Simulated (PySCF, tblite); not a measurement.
# C2H5BF2GeO+ (doublet): geometry, infrared bands and EPR parameters

Aim: predict the infrared bands and EPR parameters of C2H5BF2GeO+ (doublet) (`C[C](=[O+])[GeH2][B](F)F`).

Programs: tblite 0.8.0 and PySCF 2.14.0, with density-fitted response routines of our own. Each step states its level of theory. These are calculated values for one molecule in the gas phase, unless marked as measured. Atoms are numbered from 0 throughout.

## 1. The starting structure

12 atoms, charge 1, multiplicity 2; geometry from: force field or distance geometry start.

Bonds of the start (Å): C0–C1 1.49, C1–O2 1.22, C1–Ge3 1.91, Ge3–B4 2.03, B4–F5 1.43, B4–F6 1.46, C0–H7 1.11, C0–H8 1.10, C0–H9 1.13, Ge3–H10 1.55, Ge3–H11 1.55.

## 2. Geometry optimisation with GFN2-xTB

Job settings and geometry (Å):

```
{"job": {"kind": "relax", "xc": "GFN2-xTB", "basis": "xTB"}, "charge": 1, "multiplicity": 2}
C     -1.570800    -0.739900    -0.225100
C     -1.013800     0.638300    -0.267100
O     -1.730400     1.595900    -0.518600
Ge     0.823000     1.027500     0.080700
B      1.902700    -0.646200     0.446300
F      1.843000    -1.406600     1.658900
F      2.776500    -1.113100    -0.624900
H     -1.973000    -0.896800     0.797200
H     -0.887300    -1.519600    -0.589800
H     -2.473000    -0.726400    -0.907700
H      1.422400     1.762600    -1.147400
H      0.881800     2.023500     1.271400
```

The run is started by

```bash
> OMP_NUM_THREADS=1 python probes_run.py task.json out
```

The driver reads the jobs from task.json and runs them one after another.

What it wrote:

```text
step      E/eV     max force
  0    -626.78103    5.431
  1    -627.71011    6.086
  2    -627.82888    4.160
  3    -628.13740    1.300
  4    -628.18152    0.578
  5    -628.23497    0.767
  6    -628.26502    0.489
  7    -628.27856    0.363
  8    -628.29061    0.511
  9    -628.30352    0.459
 10    -628.31027    0.234
 11    -628.31407    0.135
 12    -628.31654    0.116
 13    -628.31911    0.154
 14    -628.32111    0.146
 15    -628.32232    0.103
 16    -628.32309    0.073
 17    -628.32374    0.081
 18    -628.32438    0.076
 19    -628.32502    0.071
 20    -628.32558    0.066
 21    -628.32600    0.058
 22    -628.32632    0.050
 23    -628.32663    0.048
 24    -628.32690    0.047
 25    -628.32715    0.044
 26    -628.32742    0.056
 27    -628.32776    0.060
 28    -628.32817    0.071
 29    -628.32855    0.056
 30    -628.32879    0.041
 31    -628.32897    0.032
 32    -628.32917    0.043
 33    -628.32942    0.050
 34    -628.32967    0.051
 35    -628.32991    0.050
 36    -628.33023    0.056
 37    -628.33081    0.103
 38    -628.33179    0.135
 39    -628.33308    0.120
 40    -628.33421    0.076
 41    -628.33483    0.067
 42    -628.33530    0.080
 43    -628.33598    0.094
 44    -628.33680    0.084
 45    -628.33694    0.132
 46    -628.33787    0.080
 47    -628.33830    0.088
 48    -628.34019    0.122
 49    -628.34183    0.122
 50    -628.34442    0.208
 51    -628.34646    0.177
 52    -628.34890    0.183
 53    -628.35134    0.215
 54    -628.35397    0.233
 55    -628.35785    0.181
 56    -628.36135    0.131
 57    -628.36155    0.324
 58    -628.36494    0.141
 59    -628.36727    0.109
 60    -628.37166    0.145
 61    -628.37273    0.135
 62    -628.37346    0.059
 63    -628.37420    0.112
 64    -628.37494    0.127
 65    -628.37590    0.105
 66    -628.37725    0.103
 67    -628.37795    0.120
 68    -628.37884    0.121
 69    -628.37979    0.105
 70    -628.38053    0.124
 71    -628.38128    0.062
 72    -628.38179    0.081
 73    -628.38246    0.098
 74    -628.38318    0.080
 75    -628.38418    0.073
 76    -628.38507    0.067
 77    -628.38588    0.092
 78    -628.38665    0.140
 79    -628.38794    0.148
 80    -628.39080    0.111
 81    -628.39280    0.141
 82    -628.39397    0.111
 83    -628.39537    0.130
 84    -628.39743    0.117
 85    -628.40042    0.155
 86    -628.40262    0.247
 87    -628.40474    0.227
 88    -628.40402    0.346
 89    -628.40603    0.143
 90    -628.40693    0.215
 91    -628.40772    0.124
 92    -628.41012    0.092
 93    -628.41175    0.112
 94    -628.41327    0.118
 95    -628.41478    0.118
 96    -628.41633    0.175
 97    -628.41668    0.177
 98    -628.41819    0.118
 99    -628.41886    0.109
100    -628.42024    0.130
101    -628.42173    0.145
102    -628.42391    0.130
103    -628.42555    0.174
104    -628.42357    0.450
105    -628.42668    0.110
106    -628.42688    0.049
107    -628.42705    0.063
108    -628.42732    0.069
109    -628.42750    0.052
110    -628.42773    0.033
111    -628.42783    0.044
112    -628.42787    0.020
113    -628.42790    0.016
114    -628.42793    0.016
115    -628.42796    0.015
116    -628.42804    0.020
117    -628.42815    0.036
118    -628.42829    0.044
119    -628.42843    0.060
120    -628.42857    0.039
121    -628.42867    0.098
122    -628.42879    0.028
123    -628.42894    0.032
124    -628.42958    0.084
125    -628.42995    0.077
126    -628.43109    0.093
127    -628.43134    0.039
128    -628.43149    0.045
129    -628.43155    0.038
130    -628.43160    0.018
131    -628.43163    0.015
132    -628.43169    0.014
133    -628.43171    0.013
134    -628.43173    0.024
135    -628.43177    0.033
136    -628.43184    0.046
137    -628.43196    0.048
138    -628.43214    0.048
139    -628.43232    0.034
140    -628.43244    0.022
141    -628.43250    0.025
142    -628.43253    0.014
143    -628.43256    0.015
144    -628.43261    0.015
145    -628.43267    0.021
146    -628.43276    0.024
147    -628.43289    0.029
148    -628.43313    0.063
149    -628.43328    0.082
150    -628.43395    0.137
151    -628.43457    0.075
152    -628.42022    0.552
153    -628.43528    0.176
154    -628.43559    0.177
155    -628.43622    0.076
156    -628.43555    0.221
157    -628.43710    0.025
158    -628.43745    0.043
159    -628.43747    0.189
160    -628.43826    0.045
161    -628.43856    0.039
162    -628.43908    0.096
163    -628.43920    0.064
164    -628.43926    0.055
165    -628.43938    0.039
166    -628.43943    0.025
167    -628.43948    0.017
168    -628.43953    0.022
169    -628.43964    0.030
170    -628.43975    0.037
171    -628.43995    0.048
172    -628.44027    0.081
173    -628.44065    0.118
174    -628.44101    0.084
175    -628.44124    0.066
176    -628.44147    0.040
177    -628.44172    0.052
178    -628.44210    0.056
179    -628.44217    0.125
180    -628.44260    0.069
181    -628.44281    0.054
182    -628.44304    0.055
183    -628.44314    0.037
184    -628.44329    0.045
185    -628.44341    0.037
186    -628.44352    0.025
187    -628.44360    0.028
188    -628.44368    0.021
189    -628.44373    0.026
190    -628.44377    0.017
191    -628.44379    0.018
192    -628.44381    0.008
```

Hardware: 1 thread of Arm Neoverse V1, shared host.

Step by step: (not every step is listed)

| step | energy from step 0 (eV) | largest force (eV/Å) |
| --- | --- | --- |
| 0 | 0.0000 | 5.4313 |
| 1 | -0.9291 | 6.0864 |
| 2 | -1.0479 | 4.1600 |
| 3 | -1.3564 | 1.2996 |
| 4 | -1.4005 | 0.5781 |
| 5 | -1.4539 | 0.7670 |
| 6 | -1.4840 | 0.4891 |
| 7 | -1.4975 | 0.3633 |
| 8 | -1.5096 | 0.5113 |
| 25 | -1.5461 | 0.0436 |
| 42 | -1.5543 | 0.0800 |
| 59 | -1.5862 | 0.1092 |
| 76 | -1.6040 | 0.0672 |
| 93 | -1.6307 | 0.1117 |
| 110 | -1.6467 | 0.0327 |
| 127 | -1.6503 | 0.0394 |
| 144 | -1.6516 | 0.0149 |
| 161 | -1.6575 | 0.0391 |
| 178 | -1.6611 | 0.0556 |
| 187 | -1.6626 | 0.0281 |
| 188 | -1.6626 | 0.0212 |
| 189 | -1.6627 | 0.0255 |
| 190 | -1.6627 | 0.0168 |
| 191 | -1.6628 | 0.0184 |
| 192 | -1.6628 | 0.0081 |

Close pairs (by a distance rule), those that changed most:

| bond | before (Å) | after (Å) | change (Å) |
| --- | --- | --- | --- |
| C1–Ge3 | 1.910 | 2.233 | +0.323 |
| B4–F6 | 1.459 | 1.287 | -0.172 |
| B4–F5 | 1.433 | 1.298 | -0.135 |
| Ge3–B4 | 2.025 | 2.084 | +0.059 |
| C1–O2 | 1.222 | 1.165 | -0.058 |
| Ge3–H10 | 1.552 | 1.505 | -0.047 |
| Ge3–H11 | 1.553 | 1.516 | -0.038 |
| C0–C1 | 1.487 | 1.451 | -0.036 |

The next job starts from the end point, and lists it.

## 3. Infrared spectrum with GFN2-xTB

Job settings and geometry (Å):

```
{"job": {"kind": "ir", "xc": "GFN2-xTB", "basis": "xTB"}, "charge": 1, "multiplicity": 2}
C     -1.750876    -0.545312     0.027463
C     -0.898019     0.238198    -0.846259
O     -0.870020     0.595528    -1.954358
Ge     0.878437     1.043104     0.240325
B      2.149600    -0.607974     0.257314
F      1.661932    -1.769199     0.570859
F      3.392978    -0.493163    -0.053462
H     -1.174407    -1.173566     0.712108
H     -2.425846    -1.163577    -0.574033
H     -2.350492     0.143348     0.632848
H      1.213849     2.275358    -0.555807
H      0.174062     1.456569     1.516977
```

What it wrote:

```text
mode    cm-1     km/mol
  1      26.9      0.57
  2      30.1      5.96
  3      47.8      2.88
  4      93.1      1.30
  5     159.0      2.97
  6     176.4      2.39
  7     213.2      1.97
  8     258.0     11.27
  9     308.4     30.11
 10     388.1     16.68
 11     419.0      0.41
 12     471.2     16.35
 13     487.1     28.18
 14     505.8     72.05
 15     534.8      6.38
 16     802.2    164.21
 17     922.5     28.71
 18     975.5      1.86
 19    1027.1    162.06
 20    1161.7    351.67
 21    1311.6    107.37
 22    1334.6     49.26
 23    1358.3     42.31
 24    1415.5    304.71
 25    1916.7    144.38
 26    1941.1    350.19
 27    2018.8    265.82
 28    2948.2     26.25
 29    2954.8     58.27
 30    2969.6     18.16
```

Which atoms move in the most intense modes:

| cm⁻¹ | km/mol | atoms |
| --- | --- | --- |
| 802 | 164.2 | H10 49 %, H11 47 % |
| 1027 | 162.1 | H8 32 %, C1 28 %, C0 26 % |
| 1162 | 351.7 | B4 54 %, F5 26 %, F6 18 % |
| 1312 | 107.4 | H9 35 %, H8 30 %, H7 21 %, C0 14 % |
| 1416 | 304.7 | B4 71 %, F6 18 %, F5 10 % |
| 1917 | 144.4 | H11 85 %, H10 12 % |
| 1941 | 350.2 | C1 59 %, O2 37 % |
| 2019 | 265.8 | H10 85 %, H11 13 % |

## 4. g tensor and hyperfine couplings: B3LYP/def2-TZVP-core+pcH-1

Settings changed since step 3:

```diff
@@ -1,2 +1,2 @@
-{"job": {"kind": "ir", "xc": "GFN2-xTB", "basis": "xTB"}, "charge": 1, "multiplicity": 2}
+{"job": {"kind": "epr", "basis": "pcH-1"}, "charge": 1, "multiplicity": 2}
 C     -1.750876    -0.545312     0.027463
```

With the program's defaults for keys left out, this is: UKS B3LYP, def2-TZVP-core on Ge, pcH-1 on B C F H O, non-relativistic, mean-field spin-orbit, GIAO.

What it wrote:

```text
UKS, coarse grid
  cycle   1  E = -2455.60607889  |g| = 1.49e+00
  cycle   2  E = -2454.71756770  |g| = 1.89e+00
  cycle   3  E = -2455.61311706  |g| = 8.14e-01
  cycle   4  E = -2455.83217352  |g| = 2.91e-01
  cycle   5  E = -2455.85334820  |g| = 7.37e-02
  cycle   6  E = -2455.85489637  |g| = 3.12e-02
  cycle   7  E = -2455.85513755  |g| = 8.72e-03
  cycle   8  E = -2455.85517708  |g| = 2.58e-03
  cycle   9  E = -2455.85518208  |g| = 1.62e-03
  cycle  10  E = -2455.85518421  |g| = 5.38e-04
UKS, final grid
  cycle   1  E = -2455.85529986  |g| = 6.66e-04
  cycle   2  E = -2455.85529965  |g| = 1.15e-03
  cycle   3  E = -2455.85530003  |g| = 1.58e-04
  cycle   4  E = -2455.85530004  |g| = 1.14e-04
  cycle   5  E = -2455.85530005  |g| = 4.15e-05
  cycle   6  E = -2455.85530005  |g| = 1.43e-05
E = -2455.85530005 Eh   <S^2> = 0.7537 (exact 0.7500)
g shifts (ppm)      1          2          3
  rmc          -254       -254       -254
  gc             -4         39         48
  oz_so        -438       8959      11772
  total        -695       8744      11567
hyperfine (MHz)  atom isotope    a_iso     a_fc   dipolar eigenvalues
    0   13C      76.24      76.34    -12.67    -11.63     24.30
    1   13C     -15.93     -15.72    -26.22    -12.86     39.08
    2   17O     -36.94     -37.42   -143.75     67.74     76.02
    3  73Ge      -2.92      -3.50    -32.63     16.00     16.63
    4   11B      21.26      21.31     -2.33     -1.64      3.96
    5   19F      -1.72      -0.93    -10.75     -4.44     15.19
    6   19F      27.61      28.23    -25.63    -20.08     45.71
    7    1H      -7.57      -7.55     -7.15     -3.27     10.42
    8    1H      52.71      52.71     -6.89      0.56      6.32
    9    1H     -11.25     -11.24     -6.40     -2.43      8.83
   10    1H      -5.52      -5.63     -5.45      0.16      5.28
   11    1H      29.22      29.10     -5.36      1.35      4.01
```

Run time: 2.9 min. Hardware: 1 thread of Arm Neoverse V1, shared host; peak memory 1.2 GiB.

Principal g values 2.00162, 2.01106, 2.01389; g(iso) = 2.00886, against 2.00232 for a free electron.

Hyperfine couplings; where a row names several nuclei, a(iso) is their mean (it holds for fast rotation or exchange) and the dipolar term the largest among them:

| nuclei | isotope | a(iso) (MHz) | a(iso) (G, at g = 2.0023) | largest dipolar term (MHz) |
| --- | --- | --- | --- | --- |
| C0 | 13C | 76.2 | 27.2 | 24.3 |
| O2 | 17O | -36.9 | -13.2 | -143.8 |
| B4 | 11B | 21.3 | 7.6 | 4.0 |
| C1 | 13C | -15.9 | -5.7 | 39.1 |
| F5, F6 | 19F | 12.9 | 4.6 | 45.7 |
| H10, H11 | 1H | 11.8 | 4.2 | -5.4 |
| H7, H8, H9 | 1H | 11.3 | 4.0 | 10.4 |
| Ge3 | 73Ge | -2.9 | -1.0 | -32.6 |

Mulliken spin populations:

| atom | value (e) |
| --- | --- |
| C0 | 0.08 |
| C1 | 0.14 |
| O2 | 0.42 |
| Ge3 | 0.30 |
| B4 | 0.02 |
| F5 | 0.00 |
| F6 | 0.01 |
| H7 | -0.01 |
| H8 | 0.03 |
| H9 | 0.00 |
| H10 | 0.00 |
| H11 | 0.02 |

In first order the couplings over 0.8 MHz of 11B, 19F, 1H give 144 distinct lines over 52.5 G, if the averaged nuclei exchange fast; the same motion can average rows kept apart here too.

Orbitals, density, ELF and potential are computed afterwards from the orbital file.

ELF in a plane through or near 5 of the atoms.

Values, 10 rows by 14 columns:
```
0.00 0.00 0.00 0.00 0.00 0.00 0.00 0.00 0.00 0.00 0.00 0.00 0.00 0.00
0.00 0.00 0.00 0.00 0.00 0.00 0.00 0.00 0.00 0.00 0.00 0.00 0.00 0.00
0.00 0.00 0.00 0.00 0.40 0.67 0.23 0.00 0.01 0.01 0.00 0.00 0.00 0.00
0.00 0.00 0.17 0.13 0.47 0.32 0.71 0.01 0.94 0.28 0.28 0.02 0.00 0.00
0.00 0.01 0.55 0.80 0.19 0.31 0.09 0.04 0.85 0.37 0.82 0.16 0.00 0.00
0.00 0.00 0.25 0.38 0.41 0.59 0.19 0.62 0.75 0.65 0.46 0.04 0.00 0.00
0.00 0.00 0.00 0.00 0.23 0.21 0.41 0.43 0.41 0.05 0.05 0.00 0.00 0.00
0.00 0.00 0.00 0.03 0.91 1.00 0.94 0.07 0.02 0.00 0.00 0.00 0.00 0.00
0.00 0.00 0.00 0.00 0.52 0.99 0.84 0.02 0.00 0.00 0.00 0.00 0.00 0.00
0.00 0.00 0.00 0.00 0.00 0.00 0.00 0.00 0.00 0.00 0.00 0.00 0.00 0.00
```
The map spans 11.8 Å across and 9.7 Å up, centred on the molecule. Atoms in the plane (x, y in Å): C0 (1.8, 0.4), Ge3 (-1.0, -0.9), B4 (-2.1, 0.8), F5 (-1.5, 2.0), H10 (-1.4, -2.3).

log10 of the density (e/Å³) in the same plane.

Ten even steps from ' ' (-4.0) to '@' (1.6):
```
                                                        
                                                        
                ........                                
            ..::--======--::                            
          ..::--++****++==--::..::::::....              
      ..::----==**%%%%%%**==----====----::::..          
      ::====++++**%%@@%%**======++++++====--::..        
    ::--++********####**++====++**##****++==--..        
    ::==++########@@****++====**########**==--::        
    ::==++**##****##******++++**##%%%%##**==--::        
    ..--==++++++****####********######**++==--..        
      ..::----==++**##@@@@**********++++==--::..        
        ..::::--++**##@@%%****++++++====--::..          
          ..::--==****##**++++====----::::..            
          ..::--==**####**++==----::::..                
            ..::==++++++++==--::....                    
            ..::----======--::....                      
                ..::::::::....                          
                  ........                              
                                                        
```
The map spans 11.8 Å across and 9.7 Å up, centred on the molecule. Atoms in the plane (x, y in Å): C0 (1.8, 0.4), Ge3 (-1.0, -0.9), B4 (-2.1, 0.8), F5 (-1.5, 2.0), H10 (-1.4, -2.3).

On the surface of density 0.002 e/bohr³ the electrostatic potential runs from 2.77 V near F6 to 6.71 V near Ge3.

The spin density lies nearest to O2 38 %; C1 22 %; Ge3 18 %; C0 7 %.

## 5. Summary of results

| quantity | value |
| --- | --- |
| strongest single infrared mode (GFN2-xTB) | 1162 cm⁻¹, 352 km/mol |
| zero-point energy (GFN2-xTB) | 41.7 kcal/mol |
| g(iso) (B3LYP) | 2.00886 |
| ⟨S²⟩ | 0.754 (exact 0.75) |
| largest a(iso) (averaged by class) | 13C on C0, 76.2 MHz |

In words: The optimisation took 192 steps and gained 1.663 eV; among the close pairs (by a distance rule), C1–Ge3 changed most, from 1.910 to 2.233 Å. All 30 modes are real, so the xTB geometry is a minimum. The strongest single mode, at 1162 cm⁻¹, moves mainly B4. GFN2-xTB is a fitted tight-binding method: band positions and strengths are rough. Its intensities can rank the bands wrongly. The largest spin populations lie on O2 (0.42 e), Ge3 (0.30 e). The isotropic g lies 6.5 ppt above the free-electron value. The hyperfine terms hold no scalar relativity, which the heavier nuclei need. The conformer search found further structures of the same energy, which may be mirror or relabelled copies of this one.
